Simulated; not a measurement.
# ZrBr: one candidate of a structure search, part 2 of 2

Aim: relax a trial structure of ZrBr and see where it ends.

DFT PBE, scalar-relativistic, plane waves, PAW. Earlier steps stand in the parts before.

**4. Spin check on a coarse mesh**

The input, input.yaml:

```yaml
crystal:
  lattice:
    - [0.0, 2.7866732685, 2.7866732685]
    - [2.7866732685, 0.0, 2.7866732685]
    - [2.7866732685, 2.7866732685, 0.0]
  atoms:
    - { symbol: Zr, position: [0.0, 0.0, 0.0], spin: 1.0 }
    - { symbol: Br, position: [0.5, 0.5, 0.5] }
basis:
  ecutwfc: 420
kpoints:
  mp_grid: { grid: [6, 6, 6] }
hamiltonian:
  xc: pbe
scf:
  occupations: { method: gaussian, width: 0.1 }
  lower_state_search: "off"
output:
  forces: true
  stress: true
  eigenvalues: true
  populations: true
magnetization:
  spin_polarized: true
```

The run is started by

```sh
$ dft run input.yaml --threads 1 --pin off --max-ram 2560MiB --backend cpu --events-out ev --progress --plain --runs-dir out
```

The log of the run:

```text
[... 48 lines left out ...]
SCF 1 converged in 14 iterations: F = -6966.822802 eV  dr2 = 6.73e-12
SCF converged after 14 iterations
Magnetization: -0.0000 μB (9.5000 up, 9.5000 down)
Absolute magnetization: 0.0000 μB (∫|ρ↑−ρ↓|, with the PAW one-centre terms)
Spin contamination: 0.0000 ħ² per cell (⟨S²⟩ above its minimum at these occupations)
Per-site moments (μB) at R_I (Å): [(-4.725227209752836e-6, 1.14950272325625), (-2.0180336974090735e-7, 1.14950272325625)]
Free energy (F): -6966.822802 eV
Harris-Foulkes:  -6966.822802 eV  (|F-HF|=8.19e-12)
Internal energy: -6966.813071 eV  (E = F + TS)
E sigma→0 (E₀):  -6966.817937 eV
Entropy (-TS):   -0.009731 eV (-4.865 meV/atom)
Fermi energy:    13.659707 eV
--- Per-component energies (eV) ---
  E_band       = -94.883714
  E_kinetic    = 469.425346
  E_local      = -833.065049  (includes V_loc(G=0)·N_el)
  E_nonlocal   = 152.025082
  E_hartree    = 252.347498
  E_xc         = -426.408304
  E_vxc        = -295.259888  (∫ρ·V_xc dr)
  E_paw        = -5201.522053  (= ΣΔE_a)
  E_vpaw       = -92.704203  (= ΣTr[D̂ρ^β])
  E_aug_tail   = 0.000027  (compensation charges beyond the density's cutoff)
  E_ewald      = -1379.615618
  E_smearing   = -0.009731  (= −TS)
  E_closure    = 0.000000  (closes the sum)
  Σ components = -6966.822802   (vs F -6966.822802, Δ=0.00e0)
--- Forces (eV/Å), atoms counted from 1 ---
  atom   1  Zr    -0.00000000     0.00000000     0.00000000
  atom   2  Br     0.00000000    -0.00000000    -0.00000000
  max |Σ_I F_I| component: 7.03e-30 eV/Å
--- Stress (GPa, compression-positive) ---
       -0.016371       0.000000       0.000000
        0.000000      -0.016371       0.000000
        0.000000       0.000000      -0.016371
  P = ⅓ Tr σ = -0.0164 GPa (-0.164 kbar)
--- Band table (eV; the first three rows and the last of 32) ---
  k-point 0 ↑: bands = ["-36.4641", "-14.5075", "-14.5075", "-14.5075", "-5.5302", "7.8394", "7.8394", "7.8394", "12.1962", "12.1962", "12.1962", "12.6546", "12.7571", "12.7571", "19.7602", "24.3532", "24.3532", "24.3532"]
  k-point 1 ↑: bands = ["-36.4612", "-14.5630", "-14.5109", "-14.5109", "-5.3513", "6.7490", "7.3502", "7.3502", "12.3576", "12.6229", "12.6229", "13.7141", "13.7141", "14.0060", "20.3970", "22.7126", "22.9379", "22.9379"]
  k-point 2 ↑: bands = ["-36.4554", "-14.6706", "-14.5177", "-14.5177", "-4.9759", "5.2662", "6.6406", "6.6406", "12.9914", "13.6612", "13.6612", "15.5779", "15.7431", "15.7431", "19.7410", "20.2174", "20.2174", "24.3161"]
  k-point 15 ↓: bands = ["-36.4488", "-14.6338", "-14.5896", "-14.5788", "-4.9910", "5.9735", "6.3174", "6.5527", "11.7860", "14.2113", "14.3183", "14.9557", "15.2580", "16.9837", "19.6195", "20.9542", "21.6475", "24.2936"]
--- Löwdin populations: 2 sites ---
  site symbol       q [e]    m [muB]
     0     Zr     12.0243    -0.0000
     1     Br      6.7621     0.0000
  spilling = 0.011241 (of n_electrons = 19.000000)
```

It took 1.6 s on 1 thread of Intel Xeon 6975P-C (Granite Rapids), shared host; peak memory 0.33 GiB.

Per atom:

```tsv
atom	Löwdin electrons
Zr1	12.02
Br2	6.76
```

The Löwdin counts miss 0.21 of the 19 electrons, which the atomic orbitals do not span, so they are no charges.

The same cell is solved with trial moments on Zr. The largest site moment that stays is 0.00 μB and the cell's total 0.00 μB. The workflow keeps spin only above 0.25 μB on a site, so the next run goes without spin.

**5. Final relaxation**

The end of the coarse run is made exact in the group found at a tolerance of 0.06 Å and reduced to its primitive cell.

The input, input.yaml:

```yaml
crystal:
  lattice:
    - [0.0, 2.7866732685, 2.7866732685]
    - [2.7866732685, 0.0, 2.7866732685]
    - [2.7866732685, 2.7866732685, 0.0]
  atoms:
    - { symbol: Zr, position: [0.0, 0.0, 0.0] }
    - { symbol: Br, position: [0.5, 0.5, 0.5] }
basis:
  ecutwfc: 420
kpoints:
  mp_grid: { grid: [18, 18, 18] }
hamiltonian:
  xc: pbe
scf:
  occupations: { method: gaussian, width: 0.1 }
output:
  forces: true
  stress: true
  eigenvalues: true
  write_density: true
  write_potential: true
  elf: true
  volumetric_format: npy
relax:
  adjacent_minimum: "off"
  f_tol: 0.01
  max_steps: 80
  cell: { stress_tol: 0.05 }
```

The run is started by

```sh
$ dft run input.yaml --threads 1 --pin off --max-ram 2560MiB --backend cpu --events-out ev --progress --plain --runs-dir out
```

The log of the run:

```text
Warning: RAYON_NUM_THREADS=1 ignored (pool sized by the plan → 1); use --threads N
Engine: dft, x86_64-unknown-linux-gnu
Pseudopotentials: kind: paw
Pseudopotential: Zr, paw, valence charge 12, recommended cutoff 420 eV (normal), Zr.paw
Pseudopotential: Br, paw, valence charge 7, recommended cutoff 420 eV (normal), Br.paw
Functional definition: PBE
  parameter kappa = 0.804
  parameter beta = 0.06672455060314922
  exchange = pbe_x(kappa = kappa, mu = beta*pi^2/3)
  correlation = pbe_c(beta = beta)
Crystal: 2 atoms, lattice volume = 43.280 Å³
Basis set: ecut = 420 eV, 869 PW (Γ), exchange–correlation on 54×54×54 points (8 copies of the dense FFT grid, shifted against one another)
Bands: 14, of which v1, the nominal top of the filled ones, is band 10 counted from 1 (9 counted from 0)
Symmetry: 48 space group operations
Space group: Fm-3m (ITA 225), of the structure as read, at distance tolerance 3.5e-5 Å
k-points: 195 of 5832
Non-local potential: Zr, projectors of the file, l = 0: 3, l = 1: 2, l = 2: 2, l = 3: 2
Non-local potential: Br, projectors of the file, l = 0: 2, l = 1: 2, l = 2: 2
PAW form: soft (Blöchl's): semilocal exchange-correlation on the pseudo side does not see the compensation charge
PAW one-centre angular grid: Zr, 590 points (default); XC on 64 Gauss nodes
PAW one-centre angular grid: Br, 110 points (default); XC on 64 Gauss nodes
Initial density: superposition of atomic densities (neutral atoms: chi_scale 0, normalization atom), corrected by the library's trained network
Initial wavefunctions: pseudopotential atomic-orbital guess
Functional: x = pbe(κ = 0.804, μ = 0.2195149727645171), c = pbe(β = 0.06672455060314922)
SCF iter   1: F=—  HF=-6966.801581 eV  |F-HF|=—  |Δ(HF+E_count)|=         —  Δρ=2.78e-3  dr2=2.57e-3  ethr=1.77e-3  ⟨swp⟩=6.0  Hψ=34179  notcnv=0  defer=4
automatic band count: the SCF goes on with 18 bands, as 14 were too few: the levels above may hold too much charge
preconditioner: auto → Kerker (q_TF=auto, 2.378 Å⁻¹)  [metal: Δε(μ)=0.002 eV  Ē_g=9.608 eV  σ=0.100 eV  W_gap=0.01  n_scr=14 (ndim 8)  ℏωp=16.9 eV  f_vac=0.000  D(μ)=2.13/eV (n_scr^D=14)]
SCF iter   2: F=—  HF=-6966.800920 eV  |F-HF|=—  |Δ(HF+E_count)|=   6.61e-4  Δρ=1.37e-3  dr2=4.24e-4  ethr=1.35e-5  ⟨swp⟩=2.6  Hψ=6820  notcnv=0  defer=12
SCF iter   3: F=—  HF=-6966.801320 eV  |F-HF|=—  |Δ(HF+E_count)|=   4.00e-4  Δρ=4.40e-4  dr2=7.34e-5  ethr=2.23e-6  ⟨swp⟩=2.2  Hψ=4255  notcnv=0  defer=12
SCF iter   4: F=—  HF=-6966.801345 eV  |F-HF|=—  |Δ(HF+E_count)|=   2.46e-5  Δρ=9.28e-5  dr2=4.74e-6  ethr=3.87e-7  ⟨swp⟩=2.3  Hψ=4316  notcnv=0  defer=12
SCF iter   5: F=—  HF=-6966.801345 eV  |F-HF|=—  |Δ(HF+E_count)|=   1.49e-7  Δρ=2.22e-5  dr2=2.13e-7  ethr=2.50e-8  ⟨swp⟩=2.1  Hψ=4279  notcnv=0  defer=12
SCF iter   6: F=-6966.801345 eV  HF=-6966.801345 eV  |F-HF|=1.88e-10  |Δ(HF+E_count)|=   5.36e-8  Δρ=3.68e-6  dr2=5.71e-9  ethr=5.26e-10  ⟨swp⟩=11.9  Hψ=22027  notcnv=0
SCF 1 converged in 6 iterations: F = -6966.801345 eV  dr2 = 5.71e-9
relax step   1: F+E_penalty+E_count = -6966.80134521 eV  Δ(F+E_penalty+E_count) = +0.000e0 eV  max|allowed force component| = 9.499e-30 eV/Å  Δτ_max = 0.0000 Å  P = +0.330 GPa  Ω = 43.280 Å³  (6 SCF iters, dr2 threshold 1.00e-7 eV, accepted)
Crystal: 2 atoms, lattice volume = 43.626 Å³
Bands: 18, of which v1, the nominal top of the filled ones, is band 10 counted from 1 (9 counted from 0)
Initial density: handed on by an earlier stage of this run
Initial wavefunctions: those handed on with the density
iter 1 solved again at ethr=1.07e-6 eV; its pass at ethr=3.10e-3 eV (dr2=2.04e-4 eV) is discarded
SCF iter   1: F=—  HF=-6966.801450 eV  |F-HF|=—  |Δ(HF+E_count)|=         —  Δρ=4.69e-4  dr2=2.00e-4  ethr=1.07e-6  ⟨swp⟩=2.2  Hψ=20121  notcnv=0
preconditioner: auto → Kerker (q_TF=auto, 2.375 Å⁻¹)  [metal: Δε(μ)=0.010 eV  Ē_g=9.551 eV  σ=0.100 eV  W_gap=0.06  n_scr=14 (ndim 8)  ℏωp=16.9 eV  f_vac=0.000  D(μ)=2.14/eV (n_scr^D=14)]
SCF iter   2: F=—  HF=-6966.801400 eV  |F-HF|=—  |Δ(HF+E_count)|=   4.97e-5  Δρ=2.31e-4  dr2=4.35e-5  ethr=1.05e-6  ⟨swp⟩=1.0  Hψ=3517  notcnv=0
SCF iter   3: F=—  HF=-6966.801384 eV  |F-HF|=—  |Δ(HF+E_count)|=   1.60e-5  Δρ=4.74e-5  dr2=7.52e-7  ethr=2.29e-7  ⟨swp⟩=1.5  Hψ=3828  notcnv=0
SCF iter   4: F=-6966.801384 eV  HF=-6966.801384 eV  |F-HF|=5.11e-9  |Δ(HF+E_count)|=   8.69e-9  Δρ=7.70e-6  dr2=1.70e-8  ethr=1.05e-9  ⟨swp⟩=10.3  Hψ=23972  notcnv=0
SCF 2 converged in 4 iterations: F = -6966.801384 eV  dr2 = 1.70e-8
relax step   2: F+E_penalty+E_count = -6966.80138426 eV  Δ(F+E_penalty+E_count) = -3.904e-5 eV  max|allowed force component| = 2.156e-29 eV/Å  Δτ_max = 0.0000 Å  P = -0.245 GPa  Ω = 43.626 Å³  energy of the carried Pulay correction = -4.794e-5 eV  (4 SCF iters, dr2 threshold 2.00e-7 eV, accepted)
Crystal: 2 atoms, lattice volume = 43.478 Å³
iter 1 solved again at ethr=1.91e-7 eV; its pass at ethr=3.10e-3 eV (dr2=3.63e-5 eV) is discarded
SCF iter   1: F=—  HF=-6966.801534 eV  |F-HF|=—  |Δ(HF+E_count)|=         —  Δρ=2.01e-4  dr2=3.61e-5  ethr=1.91e-7  ⟨swp⟩=2.1  Hψ=19705  notcnv=0
preconditioner: auto → Kerker (q_TF=auto, 2.377 Å⁻¹)  [metal: Δε(μ)=0.002 eV  Ē_g=9.565 eV  σ=0.100 eV  W_gap=0.01  n_scr=14 (ndim 8)  ℏωp=16.9 eV  f_vac=0.000  D(μ)=2.14/eV (n_scr^D=14)]
SCF iter   2: F=—  HF=-6966.801522 eV  |F-HF|=—  |Δ(HF+E_count)|=   1.23e-5  Δρ=9.78e-5  dr2=7.75e-6  ethr=1.90e-7  ⟨swp⟩=1.0  Hψ=3524  notcnv=0
SCF iter   3: F=-6966.801519 eV  HF=-6966.801519 eV  |F-HF|=1.57e-8  |Δ(HF+E_count)|=   2.54e-6  Δρ=1.93e-5  dr2=1.23e-7  ethr=7.87e-10  ⟨swp⟩=8.6  Hψ=22187  notcnv=0
SCF 3 converged in 3 iterations: F = -6966.801519 eV  dr2 = 1.23e-7
relax step   3: F+E_penalty+E_count = -6966.80151895 eV  Δ(F+E_penalty+E_count) = -1.347e-4 eV  max|allowed force component| = 6.574e-31 eV/Å  Δτ_max = 0.0000 Å  P = -0.002 GPa  Ω = 43.478 Å³  energy of the carried Pulay correction = -2.748e-5 eV  (3 SCF iters, dr2 threshold 1.49e-7 eV, accepted)
Initial wavefunctions: pseudopotential atomic-orbital guess (no wavefunctions were taken with the density)
iter 1 solved again at ethr=6.45e-7 eV; its pass at ethr=3.10e-3 eV (dr2=1.23e-4 eV) is discarded
SCF iter   1: F=—  HF=-6966.801551 eV  |F-HF|=—  |Δ(HF+E_count)|=         —  Δρ=2.23e-5  dr2=1.20e-7  ethr=6.45e-7  ⟨swp⟩=3.2  Hψ=28341  notcnv=0
eigensolver tolerance schedule: the retry pair's looser diagonalisation over-reported the residual by 1024.70 of it (diagonalisation noise at 0.27 of the residual, at the tolerance the schedule requests for it); recorded, not acted on — ethr = c·dr2/N_el stays at c = 1.0e-1
preconditioner: auto → Kerker (q_TF=auto, 2.377 Å⁻¹)  [metal: Δε(μ)=0.003 eV  Ē_g=9.567 eV  σ=0.100 eV  W_gap=0.01  n_scr=14 (ndim 8)  ℏωp=16.9 eV  f_vac=0.000  D(μ)=2.14/eV (n_scr^D=14)]
SCF iter   2: F=—  HF=-6966.801548 eV  |F-HF|=—  |Δ(HF+E_count)|=   3.58e-6  Δρ=1.43e-5  dr2=5.36e-8  ethr=6.29e-10  ⟨swp⟩=2.7  Hψ=5694  notcnv=0
SCF iter   3: F=—  HF=-6966.801548 eV  |F-HF|=—  |Δ(HF+E_count)|=   8.55e-8  Δρ=3.06e-6  dr2=1.80e-9  ethr=2.82e-10  ⟨swp⟩=2.3  Hψ=5312  notcnv=0
SCF iter   4: F=—  HF=-6966.801548 eV  |F-HF|=—  |Δ(HF+E_count)|=   2.71e-9  Δρ=1.13e-6  dr2=2.29e-10  ethr=9.50e-12  ⟨swp⟩=2.1  Hψ=5339  notcnv=0
SCF iter   5: F=-6966.801548 eV  HF=-6966.801548 eV  |F-HF|=2.73e-12  |Δ(HF+E_count)|=  5.45e-10  Δρ=1.48e-7  dr2=8.59e-12  ethr=1.00e-12  ⟨swp⟩=4.8  Hψ=16095  notcnv=0
SCF 4 converged in 5 iterations: F = -6966.801548 eV  dr2 = 8.59e-12
relax step   4: F+E_penalty+E_count = -6966.80154775 eV  Δ(F+E_penalty+E_count) = -2.879e-5 eV  max|allowed force component| = 1.906e-30 eV/Å  Δτ_max = 0.0000 Å  P = -0.002 GPa  Ω = 43.478 Å³  stress off target by 2.38e-3 GPa  SCF on the basis re-selected at this cell (its energy is not comparable with the rows above)  (5 SCF iters)
basis re-selected at this cell: Δ(F+E_penalty+E_count) = -2.879e-5 eV, ΔP = -0.000 GPa vs the last step (what re-selecting the basis moved, of the pressure what is left beyond the Pulay correction that the steps carried, after the strain that the cell walked since its last selection, with what the two solves' SCF thresholds leave and, on support functions, any second-order correction that the steps lacked; it is no measure of the basis error at this ecutwfc). This SCF's stress stands 2.38e-3 GPa from its target on what of the cell is left free (relax.cell.stress_tol is 5.00e-2 GPa) and its largest allowed force component is 1.91e-30 eV/Å (relax.f_tol is 1.00e-2 eV/Å): within both
SCF converged after 5 iterations
Free energy (F): -6966.801548 eV
Harris-Foulkes:  -6966.801548 eV  (|F-HF|=2.73e-12)
Internal energy: -6966.790856 eV  (E = F + TS)
E sigma→0 (E₀):  -6966.796202 eV
Entropy (-TS):   -0.010692 eV (-5.346 meV/atom)
Fermi energy:    13.536287 eV
--- Per-component energies (eV) ---
  E_band       = -96.047253
  E_kinetic    = 469.200010
  E_local      = -835.940087  (includes V_loc(G=0)·N_el)
  E_nonlocal   = 152.086407
  E_hartree    = 253.229025
  E_xc         = -426.293244
  E_vxc        = -295.111840  (∫ρ·V_xc dr)
  E_paw        = -5201.552974  (= ΣΔE_a)
  E_vpaw       = -92.739828  (= ΣTr[D̂ρ^β])
  E_aug_tail   = 0.000024  (compensation charges beyond the density's cutoff)
  E_ewald      = -1377.520018
  E_smearing   = -0.010692  (= −TS)
  E_closure    = 0.000000  (closes the sum)
  Σ components = -6966.801548   (vs F -6966.801548, Δ=0.00e0)
--- Forces (eV/Å), atoms counted from 1 ---
  atom   1  Zr     0.00000000    -0.00000000     0.00000000
  atom   2  Br     0.00000000    -0.00000000     0.00000000
  max |Σ_I F_I| component: 7.76e-30 eV/Å
--- Stress (GPa, compression-positive) ---
       -0.002379      -0.000000      -0.000000
       -0.000000      -0.002379      -0.000000
       -0.000000      -0.000000      -0.002379
  P = ⅓ Tr σ = -0.0024 GPa (-0.024 kbar)
--- Band table (eV; the first three rows and the last of 195) ---
  k-point 0: bands = ["-36.5321", "-14.5753", "-14.5753", "-14.5753", "-5.5846", "7.7716", "7.7716", "7.7716", "12.1385", "12.1385", "12.1385", "12.5609", "12.6958", "12.6958", "19.6941", "24.2470", "24.2470", "24.2470"]
  k-point 1: bands = ["-36.5317", "-14.5819", "-14.5757", "-14.5757", "-5.5636", "7.6130", "7.7053", "7.7053", "12.1668", "12.1910", "12.1910", "12.7370", "12.8105", "12.8105", "19.8016", "23.8910", "24.0832", "24.0832"]
  k-point 2: bands = ["-36.5307", "-14.6009", "-14.5769", "-14.5769", "-5.5027", "7.2089", "7.5281", "7.5281", "12.2175", "12.3374", "12.3374", "13.1411", "13.1411", "13.2306", "20.0778", "23.1766", "23.5913", "23.5913"]
  k-point 194: bands = ["-36.5171", "-14.6852", "-14.6701", "-14.6485", "-5.0198", "6.0614", "6.0629", "6.2561", "12.5389", "13.3758", "14.4234", "14.6967", "15.1842", "18.2640", "19.7845", "20.1463", "20.2457", "24.3166"]
--- Relaxed structure (3 steps of the walk, 3 accepted, 1 SCFs on fresh bases) ---
  F+E_penalty+E_count = -6966.80154775 eV   max|allowed force component| = 1.906e-30 eV/Å   (the final SCF, on the basis selected at the relaxed cell)
  cell:  # Å, volume = 43.4779 Å³
    - [-1.665549733252746e-33, 2.79091259294859, 2.79091259294859]
    - [2.79091259294859, -3.407530046998925e-34, 2.79091259294859]
    - [2.79091259294859, 2.79091259294859, -2.0381488131582357e-33]
  atoms:
    - { symbol: Zr, position: [-3.419611828304327e-36, 3.149642473437127e-36, 1.7098059141226986e-36] }
    - { symbol: Br, position: [0.5, 0.5, 0.5] }
```

It took 16 s on 1 thread of Intel Xeon 6975P-C (Granite Rapids), shared host; peak memory 0.47 GiB.

Relaxation path:

```
step  E - E(step 1) (eV/cell)  largest force component (eV/Å)  pressure (GPa)  volume (Å³)
   1                   0.0000                          0.0000            0.33        43.28
   2                   0.0000                          0.0000           -0.24        43.63
   3                  -0.0002                          0.0000            0.00        43.48
   4                  -0.0002                          0.0000            0.00        43.48
```

Step 1 is the start. Step 4 repeats the geometry before it on a plane-wave basis chosen anew for that cell, so its energy need not be comparable with the rows above.

Lengths and angles in the start's conventional setting:

|  | before | after | change |
| --- | --- | --- | --- |
| a (Å) | 5.573 | 5.582 | +0.2 % |
| b (Å) | 5.573 | 5.582 | +0.2 % |
| c (Å) | 5.573 | 5.582 | +0.2 % |
| volume (Å³/atom) | 21.64 | 21.74 | +0.5 % |
| shortest distance (Å) | 2.787 | 2.791 | +0.2 % |
| space group (0.01 Å) | Fm-3m | Fm-3m | same |

The run keeps the 48 symmetry operations of the start, so it could not have lowered the symmetry.

The maps below are laid out on this run's own conventional cell (a, b, c = 5.582, 5.582, 5.582 Å).

Density in a lattice plane of the grid's cell (edges 5.58 and 5.58 Å, at 0.000 of the third edge), which holds Zr and Br.

Ten even steps from ' ' (0.08 e/Å³) to '@' (3.90 e/Å³):
```
@@@@%%==..      ..::::......::::..      ..==%%@@
%%##++::        ....::::::::::....        ::++##
--::..            ....::::::....            ..::
                        ..                      
                                                
..                                              
::::....            ..::--::..            ....::
::::::....        ::++##%%##++::        ....::::
....::::..      ..==%%@@@@@@%%==..      ..::::..
    ::::..      ::++@@@@**@@@@++::      ..::::  
....::::..      ..==%%@@@@@@%%==..      ..::::..
::::::....        ::++##%%##++::        ....::::
::::....            ..::--::..            ....::
..                                              
                                                
                        ..                      
--::..            ....::::::....            ..::
%%##++::        ....::::::::::....        ::++##
@@@@%%==..      ..::::......::::..      ..==%%@@
**@@@@++::      ..::::      ::::..      ::++@@@@
```
Columns run along the first of these edges and rows up along the second, over one cell in 24 and 20 even steps from the bottom left corner. Atoms in the plane (fractional): Zr at (0.00, 0.00), Zr at (0.50, 0.50), Br at (0.00, 0.50), Br at (0.50, 1.00).

ELF in the same plane.

Values, 12 rows by 12 columns:
```
0.67 0.78 0.31 0.20 0.77 0.71 0.31 0.71 0.77 0.20 0.31 0.78
0.40 0.31 0.14 0.18 0.51 0.77 0.83 0.77 0.51 0.18 0.14 0.31
0.20 0.20 0.18 0.18 0.18 0.20 0.20 0.20 0.18 0.18 0.18 0.20
0.83 0.77 0.51 0.18 0.14 0.31 0.40 0.31 0.14 0.18 0.51 0.77
0.31 0.71 0.77 0.20 0.31 0.78 0.67 0.78 0.31 0.20 0.77 0.71
0.02 0.31 0.83 0.20 0.40 0.67 0.00 0.67 0.40 0.20 0.83 0.31
0.31 0.71 0.77 0.20 0.31 0.78 0.67 0.78 0.31 0.20 0.77 0.71
0.83 0.77 0.51 0.18 0.14 0.31 0.40 0.31 0.14 0.18 0.51 0.77
0.20 0.20 0.18 0.18 0.18 0.20 0.20 0.20 0.18 0.18 0.18 0.20
0.40 0.31 0.14 0.18 0.51 0.77 0.83 0.77 0.51 0.18 0.14 0.31
0.67 0.78 0.31 0.20 0.77 0.71 0.31 0.71 0.77 0.20 0.31 0.78
0.00 0.67 0.40 0.20 0.83 0.31 0.02 0.31 0.83 0.20 0.40 0.67
```
Columns run along the first of these edges and rows up along the second, over one cell in 12 and 12 even steps from the bottom left corner. Atoms in the plane (fractional): Zr at (0.00, 0.00), Zr at (0.50, 0.50), Br at (0.00, 0.50), Br at (0.50, 1.00).

Both are smooth fields of the valence electrons: close to the nuclei they are not physical.

Outside the cores ELF peaks at 0.86 in the shell around Br, 0.8 Å from Br.

**6. Summary of results**

The summary covers parts 1 to 2. Changes of volume or cell count from the first structure of part 1.

| quantity | value |
| --- | --- |
| symmetry at the end (tolerance 0.05 Å) | space group Fm-3m (No. 225) |
| conventional cell | a = 5.582 Å, b = 5.582 Å, c = 5.582 Å, α = 90.00°, β = 90.00°, γ = 90.00° |
| volume | 21.74 Å³/atom |
| energy over the elements | +0.11 eV/atom |
| gap on the mesh | none (metal) |

The symmetry goes from space group Fmmm (No. 69) to space group Fm-3m (No. 225), and the volume per atom shrinks by 26.7 % from the first guess. With a positive formation energy it can't be a ground state. No finished test with a distortion of lower symmetry is shown, so the end may be a saddle point. A spin-polarised run here lost its starting moments, which speaks against magnetism, though one start doesn't rule it out. Other magnetic orders were not searched.
